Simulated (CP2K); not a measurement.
# A workflow on doublet [BClF2]+

Wanted: a single-point energy (doublet [BClF2]+, UMP2/def2-SVP), then the energy (singlet BClF2, MP2/def2-SVPD), then a single-point energy (doublet [BClF2]+, UMP2/def2-SVPD), then a single-point energy (singlet BClF2, MP2/def2-TZVP), then the energy (doublet [BClF2]+, UMP2/def2-TZVP) of BClF2. 

Program for the calculation: CP2K 2026.2.

1 further run of the same task is left out (set aside as unsound or not needed).

### Step 1. The structure to begin with

[BClF2]+ has 4 atoms, charge +1, and is taken as a doublet. SMILES of the parent species: `FB(F)Cl`. The coordinates come from a PBE0-D4/def2-TZVP relaxation. That shape belongs to the parent species and isn't relaxed for this state.

Bond lengths: F1–B2 1.310 Å, B2–F3 1.310 Å, B2–Cl4 1.740 Å. Angles: F1–B2–F3 119.0°, F1–B2–Cl4 120.5°, F3–B2–Cl4 120.5°.

### Step 2. The energy at UMP2/def2-SVP (run 1)

molecule.xyz

```xyz
4

F     -0.173700    -1.254300    -0.546300
B     -0.067100    -0.041300    -0.062000
F     -1.011600     0.830100    -0.317700
Cl     1.307900     0.405300     0.905700
```

job.inp

```
&global
 project job
 run_type ENERGY
 print_level MEDIUM
&end global
&force_eval
 method QS
 &dft
  basis_set_file_name ./def2_svp.basis
  potential_file_name POTENTIAL
  charge 1
  multiplicity 2
  spin_polarized T
  &qs
   method GAPW
   eps_default 1.0E-10
  &end qs
  &mgrid
   cutoff 280
   rel_cutoff 50
   ngrids 4
  &end mgrid
  &poisson
   periodic NONE
   poisson_solver MULTIPOLE
  &end poisson
  &scf
   scf_guess ATOMIC
   eps_scf 1.0E-06
   max_scf 50
   &ot ON
    minimizer DIIS
    preconditioner FULL_SINGLE_INVERSE
   &end ot
   &outer_scf
    eps_scf 1.0E-06
    max_scf 10
   &end outer_scf
  &end scf
  &xc
   &xc_functional NONE
   &end xc_functional
   &hf
    fraction 1
    &screening
     eps_schwarz 1.0E-09
     screen_on_initial_p F
    &end screening
    &interaction_potential
     potential_type COULOMB
    &end interaction_potential
    &memory
     max_memory 1750
    &end memory
   &end hf
   &wf_correlation
    &mp2
     method DIRECT_CANONICAL
    &end mp2
    memory 1500
   &end wf_correlation
  &end xc
  &print
   &moments
    periodic F
    reference COM
    max_moment 1
   &end moments
   &mo_cubes
    nlumo 1
    nhomo -1
    write_cube F
   &end mo_cubes
   &hirshfeld OFF
   &end hirshfeld
  &end print
 &end dft
 &subsys
  &cell
   abc [angstrom] 10.5 10.3 9.7
   periodic NONE
  &end cell
  &topology
   coord_file_name molecule.xyz
   coord_file_format XYZ
   &center_coordinates
   &end center_coordinates
  &end topology
  &kind F
   basis_set def2-SVP
   potential ALL
  &end kind
  &kind B
   basis_set def2-SVP
   potential ALL
  &end kind
  &kind Cl
   basis_set def2-SVP
   potential ALL
  &end kind
 &end subsys
&end force_eval
```

Run with:

```sh
$ OMP_NUM_THREADS=2 cp2k.psmp -i job.inp > job.out 2>&1
```

Standard output:

```text
CP2K| version string:                                       CP2K version 2026.2
 CP2K| Input file name                                                   job.inp

 GLOBAL| Basis set file name                                    ./def2_svp.basis
 GLOBAL| Potential file name                                           POTENTIAL
 GLOBAL| Coordinate file name                                       molecule.xyz
 GLOBAL| Method name                                                        CP2K
 GLOBAL| Project name                                                        job
 GLOBAL| Run type                                                         ENERGY
 GLOBAL| FFT library                                                       FFTW3
 GLOBAL| Diagonalization library                                       ScaLAPACK
 GLOBAL| Global print level                                               MEDIUM
 GLOBAL| Total number of message passing processes                             1
 GLOBAL| Number of threads for this process                                    2
 GLOBAL| CPU model name                                                  UNKNOWN

 CELL| Volume [angstrom^3]:                                          1049.055000
 CELL| Vector a [angstrom]:      10.500     0.000     0.000   |a| =    10.500000
 CELL| Vector b [angstrom]:       0.000    10.300     0.000   |b| =    10.300000
 CELL| Vector c [angstrom]:       0.000     0.000     9.700   |c| =     9.700000
 CELL| Angle (b,c), alpha [degree]:                                    90.000000
 CELL| Angle (a,c), beta  [degree]:                                    90.000000
 CELL| Angle (a,b), gamma [degree]:                                    90.000000
 CELL| Numerically orthorhombic:                                             YES
 CELL| Periodicity                                                          NONE

 GENERATE|  Preliminary Number of Bonds generated:                             0
 GENERATE|  Achieved consistency in connectivity generation.

 PW_GRID| Information for grid number                                          1
 PW_GRID| Cutoff [a.u.]                                                     28.9
 PW_GRID| spherical cutoff:                                                   NO
 PW_GRID|   Bounds   1              0      49                Points:          50
 PW_GRID|   Bounds   2              0      49                Points:          50
 PW_GRID|   Bounds   3              0      49                Points:          50
 PW_GRID| Volume element (a.u.^3)  0.5663E-01     Volume (a.u.^3)      7079.3741
 PW_GRID| Grid span                                                    HALFSPACE

 DFT| Spin unrestricted (spin-polarized) Kohn-Sham calculation               UKS
 DFT| Multiplicity                                                             2
 DFT| Number of spin states                                                    2
 DFT| Charge                                                                   1
 DFT| Self-interaction correction (SIC)                                       NO
 DFT| Cutoffs: density                                              1.000000E-10
 DFT|          gradient                                             1.000000E-10
 DFT|          tau                                                  1.000000E-10
 DFT|          cutoff_smoothing_range                               0.000000E+00
 DFT| XC density smoothing                                                  NONE
 DFT| XC derivatives                                                          PW

 FUNCTIONAL| NO EXCHANGE-CORRELATION FUNCTIONAL USED.

 QS| Method:                                                                GAPW
 QS| Density plane wave grid type                        NON-SPHERICAL FULLSPACE
 QS| Number of grid levels:                                                    4
 QS| Density cutoff [a.u.]:                                                140.0
 QS| Multi grid cutoff [a.u.]: 1) grid level                               140.0
 QS|                           2) grid level                                46.7
 QS|                           3) grid level                                15.6
 QS|                           4) grid level                                 5.2
 QS| Grid level progression factor:                                          3.0
 QS| Relative density cutoff [a.u.]:                                        25.0
 QS| Interaction thresholds: eps_pgf_orb:                                1.0E-05
 QS|                         eps_filter_matrix:                          0.0E+00
 QS|                         eps_core_charge:                            1.0E-12
 QS|                         eps_rho_gspace:                             1.0E-10
 QS|                         eps_rho_rspace:                             1.0E-10
 QS|                         eps_gvg_rspace:                             1.0E-05
 QS|                         eps_ppl:                                    1.0E-02
 QS|                         eps_ppnl:                                   1.0E-07
 QS| GAPW|      One center basis from orbital basis primitives
 QS| GAPW|                   eps_fit:                                    1.0E-04
 QS| GAPW|                   eps_iso:                                    1.0E-12
 QS| GAPW|                   eps_svd:                                    1.0E-08
 QS| GAPW|                   eps_cpc:                                    1.0E-10
 QS| GAPW|   atom-r-grid: quadrature:                                     GC_LOG
 QS| GAPW|      atom-s-grid:  max l :                                          4
 QS| GAPW|      max_l_rho0 :                                                   2

 ATOMIC KIND INFORMATION
[... 221 lines left out ...]
  Decoupling Energy:                                               0.0897374403
[... 29 lines left out ...]
  Decoupling Energy:                                               0.0878138854
[... 29 lines left out ...]
  Decoupling Energy:                                               0.0867418207
[... 29 lines left out ...]
  Decoupling Energy:                                               0.0860272205
[... 53 lines left out ...]
  Decoupling Energy:                                               0.0860745661
[... 29 lines left out ...]
  Decoupling Energy:                                               0.0864693865
[... 29 lines left out ...]
  Decoupling Energy:                                               0.0867698736
[... 29 lines left out ...]
  Decoupling Energy:                                               0.0869881567
[... 53 lines left out ...]
  Decoupling Energy:                                               0.0870583892
[... 29 lines left out ...]
  Decoupling Energy:                                               0.0871216603
[... 29 lines left out ...]
  Decoupling Energy:                                               0.0871571237
[... 39 lines left out ...]
  Exchange-correlation energy:                                  0.00000000000000
[... 43 lines left out ...]
  Decoupling Energy:                                               0.0871904868
[... 29 lines left out ...]
  Decoupling Energy:                                               0.0871956500
[... 29 lines left out ...]
  Decoupling Energy:                                               0.0871991851
[... 41 lines left out ...]
  outer SCF iter =    4 RMS gradient =   0.16E-01 energy =       -682.4556271083
[... 41 lines left out ...]
  Decoupling Energy:                                               0.0872011467
[... 29 lines left out ...]
  Decoupling Energy:                                               0.0872004091
[... 29 lines left out ...]
  Decoupling Energy:                                               0.0871993536
[... 53 lines left out ...]
  Decoupling Energy:                                               0.0871996502
[... 29 lines left out ...]
  Decoupling Energy:                                               0.0871982038
[... 29 lines left out ...]
  Decoupling Energy:                                               0.0871979769
[... 29 lines left out ...]
  Decoupling Energy:                                               0.0871976556
[... 53 lines left out ...]
  Decoupling Energy:                                               0.0871971797
[... 29 lines left out ...]
  Decoupling Energy:                                               0.0871992383
[... 29 lines left out ...]
  Decoupling Energy:                                               0.0871968116
[... 29 lines left out ...]
  Decoupling Energy:                                               0.0871962874
[... 53 lines left out ...]
  Decoupling Energy:                                               0.0871965136
[... 29 lines left out ...]
  Decoupling Energy:                                               0.0871957490
[... 29 lines left out ...]
  Decoupling Energy:                                               0.0871952699
[... 39 lines left out ...]
  Exchange-correlation energy:                                  0.00000000000000
[... 43 lines left out ...]
  Decoupling Energy:                                               0.0871942203
[... 29 lines left out ...]
  Decoupling Energy:                                               0.0871940001
[... 29 lines left out ...]
  Decoupling Energy:                                               0.0871934941
[... 41 lines left out ...]
  outer SCF iter =    9 RMS gradient =   0.26E-03 energy =       -682.4576603825
[... 41 lines left out ...]
  Decoupling Energy:                                               0.0871935078
[... 29 lines left out ...]
  Decoupling Energy:                                               0.0871925403
[... 29 lines left out ...]
  Decoupling Energy:                                               0.0871920659
[... 53 lines left out ...]
  Decoupling Energy:                                               0.0871916470
[... 29 lines left out ...]
  Decoupling Energy:                                               0.0871933224
[... 29 lines left out ...]
  Decoupling Energy:                                               0.0871910303
    32 OT DIIS     0.80E-01    0.3     0.00028819      -682.4578302769 -1.38E-05
  Decoupling Energy:                                               0.0871910281
    33 OT DIIS     0.80E-01    0.3     0.00029042      -682.4578304193 -1.42E-07
  Decoupling Energy:                                               0.0871910034
    34 OT DIIS     0.80E-01    0.3     0.00027549      -682.4578323404 -1.92E-06
  Decoupling Energy:                                               0.0871909875
    35 OT DIIS     0.80E-01    0.3     0.00026287      -682.4578336118 -1.27E-06
  Decoupling Energy:                                               0.0871909795
    36 OT DIIS     0.80E-01    0.3     0.00026942      -682.4578341918 -5.80E-07
  Decoupling Energy:                                               0.0871909440
    37 OT DIIS     0.80E-01    0.3     0.00029697      -682.4578367808 -2.59E-06
  Decoupling Energy:                                               0.0871909447
    38 OT DIIS     0.80E-01    0.3     0.00026177      -682.4578368544 -7.37E-08
  Decoupling Energy:                                               0.0871908342
    39 OT DIIS     0.80E-01    0.3     0.00067374      -682.4578435201 -6.67E-06
  Decoupling Energy:                                               0.0871907994
    40 OT DIIS     0.80E-01    0.3     0.00029093      -682.4578477273 -4.21E-06
  Decoupling Energy:                                               0.0871907843
    41 OT DIIS     0.80E-01    0.3     0.00026380      -682.4578489642 -1.24E-06
  Decoupling Energy:                                               0.0871907722
    42 OT DIIS     0.80E-01    0.3     0.00026116      -682.4578498891 -9.25E-07
  Decoupling Energy:                                               0.0871907580
    43 OT DIIS     0.80E-01    0.3     0.00027982      -682.4578508937 -1.00E-06
  Decoupling Energy:                                               0.0871907555
    44 OT DIIS     0.80E-01    0.3     0.00026121      -682.4578511530 -2.59E-07
  Decoupling Energy:                                               0.0871907516
    45 OT DIIS     0.80E-01    0.3     0.00026113      -682.4578514539 -3.01E-07
  Decoupling Energy:                                               0.0871906079
    46 OT DIIS     0.80E-01    0.3     0.00046366      -682.4578613973 -9.94E-06
  Decoupling Energy:                                               0.0871905890
    47 OT DIIS     0.80E-01    0.3     0.00026696      -682.4578637212 -2.32E-06
  Decoupling Energy:                                               0.0871905745
    48 OT SD       0.80E-01    0.3     0.00026117      -682.4578648456 -1.12E-06
  Decoupling Energy:                                               0.0871904077
    49 OT SD       0.80E-01    0.3     0.00050328      -682.4578762984 -1.15E-05
  Decoupling Energy:                                               0.0871902560
    50 OT DIIS     0.80E-01    0.3     0.00665273      -682.4576445675  2.32E-04

  Leaving inner SCF loop after reaching    50 steps.

  Electronic density on regular grids:        -22.5363017690       16.4636982310
  Core density on regular grids:               40.0000000000        0.0000000000
  Hard and soft densities (Lebedev):          -55.6763067148      -39.2125562679
  Total Rho_soft + Rho1_hard - Rho1_soft      -39.0000522159
  Total charge density (r-space):               0.9999477841
  Total Rho_soft + Rho0_soft (g-space):         0.9999478704

  Overlap energy of the core charge distribution:               0.00001350649334
  Self energy of the core charge distribution:               -424.22154357511255
  Core Hamiltonian energy:                                   -281.61223094665797
  Hartree energy:                                              63.76404239731486
  Exchange-correlation energy:                                  0.00000000000000
  Hartree-Fock Exchange energy:                               -51.35789661080005

  GAPW| Exc from hard and soft atomic rho1:                     0.00000000000000
  GAPW| local Eh = 1 center integrals:                         10.96997066131125

  Total energy:                                              -682.45764456745110

  outer SCF iter =   11 RMS gradient =   0.67E-02 energy =       -682.4576445675
  outer SCF loop FAILED to converge after   11 iterations or  550 steps

 *******************************************************************************
 *   ___                                                                       *
 *  /   \                                                                      *
 * [ABORT]                                                                     *
 *  \___/     SCF run NOT converged. To continue the calculation regardless,   *
 *    |             please set the keyword IGNORE_CONVERGENCE_FAILURE.         *
 *  O/|                                                                        *
 * /| |                                                                        *
 * / \                                                            qs_scf.F:702 *
 *******************************************************************************

 ===== Routine Calling Stack =====

            3 scf_env_do_scf
            2 qs_energies
            1 CP2K

Program received signal SIGABRT: Process abort signal.
```

Wall time 2.7 min (2 threads of Arm Neoverse V1, shared host); peak memory 0.71 GiB.

The iterations ended before the threshold was met.

### Step 3. Singlet neutral BClF2: a single-point energy at MP2/def2-SVPD (run 2)

molecule.xyz is that of step 2.

mol.inp

```
&GLOBAL
  PROJECT_NAME mol
  RUN_TYPE ENERGY
  PRINT_LEVEL MEDIUM
&END GLOBAL
&FORCE_EVAL
  METHOD QUICKSTEP
  &DFT
    BASIS_SET_FILE_NAME ./def2_svpd.basis
    POTENTIAL_FILE_NAME POTENTIAL
    CHARGE 0
    MULTIPLICITY 1
    # Quickstep
    &QS
      METHOD GAPW
      EPS_DEFAULT 1.0E-10
    &END QS
    &MGRID
      CUTOFF 280
      REL_CUTOFF 50
      NGRIDS 4
    &END MGRID
    # no periodic images
    &POISSON
      PERIODIC NONE
      POISSON_SOLVER MULTIPOLE
    &END POISSON
    # SCF settings
    &SCF
      SCF_GUESS ATOMIC
      EPS_SCF 1.0E-06
      MAX_SCF 100
      ADDED_MOS 10
      &DIAGONALIZATION
        ALGORITHM STANDARD
      &END DIAGONALIZATION
      &MIXING
        METHOD DIRECT_P_MIXING
        ALPHA 0.4
      &END MIXING
    &END SCF
    # functional
    &XC
      &XC_FUNCTIONAL NONE
      &END XC_FUNCTIONAL
      # exact exchange
      &HF
        FRACTION 1
        &SCREENING
          EPS_SCHWARZ 1.0E-09
          SCREEN_ON_INITIAL_P F
        &END SCREENING
        &INTERACTION_POTENTIAL
          POTENTIAL_TYPE COULOMB
        &END INTERACTION_POTENTIAL
        &MEMORY
          MAX_MEMORY 1750
        &END MEMORY
      &END HF
      # correlation from orbitals
      &WF_CORRELATION
        &MP2
          METHOD DIRECT_CANONICAL
        &END MP2
        MEMORY 1500
      &END WF_CORRELATION
    &END XC
    &PRINT
      &MOMENTS
        PERIODIC F
        REFERENCE COM
        MAX_MOMENT 1
      &END MOMENTS
      &MO ON
        ENERGIES T
        OCCUPATION_NUMBERS T
        NDIGITS 6
        &EACH
          QS_SCF 0
        &END EACH
        ADD_LAST NUMERIC
      &END MO
      &HIRSHFELD OFF
      &END HIRSHFELD
    &END PRINT
  &END DFT
  # structure
  &SUBSYS
    &CELL
      ABC [angstrom] 10.5 10.3 9.7
      PERIODIC NONE
    &END CELL
    &TOPOLOGY
      COORD_FILE_NAME molecule.xyz
      COORD_FILE_FORMAT XYZ
      &CENTER_COORDINATES
      &END CENTER_COORDINATES
    &END TOPOLOGY
    &KIND F
      BASIS_SET def2-SVPD
      POTENTIAL ALL
    &END KIND
    &KIND B
      BASIS_SET def2-SVPD
      POTENTIAL ALL
    &END KIND
    &KIND Cl
      BASIS_SET def2-SVPD
      POTENTIAL ALL
    &END KIND
  &END SUBSYS
&END FORCE_EVAL
```

Run with:

```sh
$ OMP_NUM_THREADS=2 cp2k.psmp -i mol.inp -o mol.out
```

Standard output (excerpt; [...] marks lines left out):

```text
[...]
 DFT| Charge                                                                   0
[...]
 QS| Method:                                                                GAPW
[...]
 QS| Density cutoff [a.u.]:                                                140.0
[...]
 QS| Relative density cutoff [a.u.]:                                        25.0
[...]
                             - Atoms:                                          4
[...]
                             - Spherical basis functions:                     93
[...]
 Number of electrons:                                                         40
[...]
  *** SCF run converged in    15 steps ***
[...]
  Overlap energy of the core charge distribution:               0.00001350649334
  Self energy of the core charge distribution:               -424.22154357511255
  Core Hamiltonian energy:                                   -281.27871400288274
  Hartree energy:                                              63.24357300354714
  Exchange-correlation energy:                                  0.00000000000000
  Hartree-Fock Exchange energy:                               -51.66194667663400
[...]
 ENERGY| Total FORCE_EVAL ( QS ) energy [hartree]           -683.549938639991410
[...]
```

Wall time 10 s (2 threads of Arm Neoverse V1, shared host); peak memory 0.72 GiB.

Runs 3 to 4 aren't shown in full; the table further down has their settings and results.

[end of part 1 of 2]
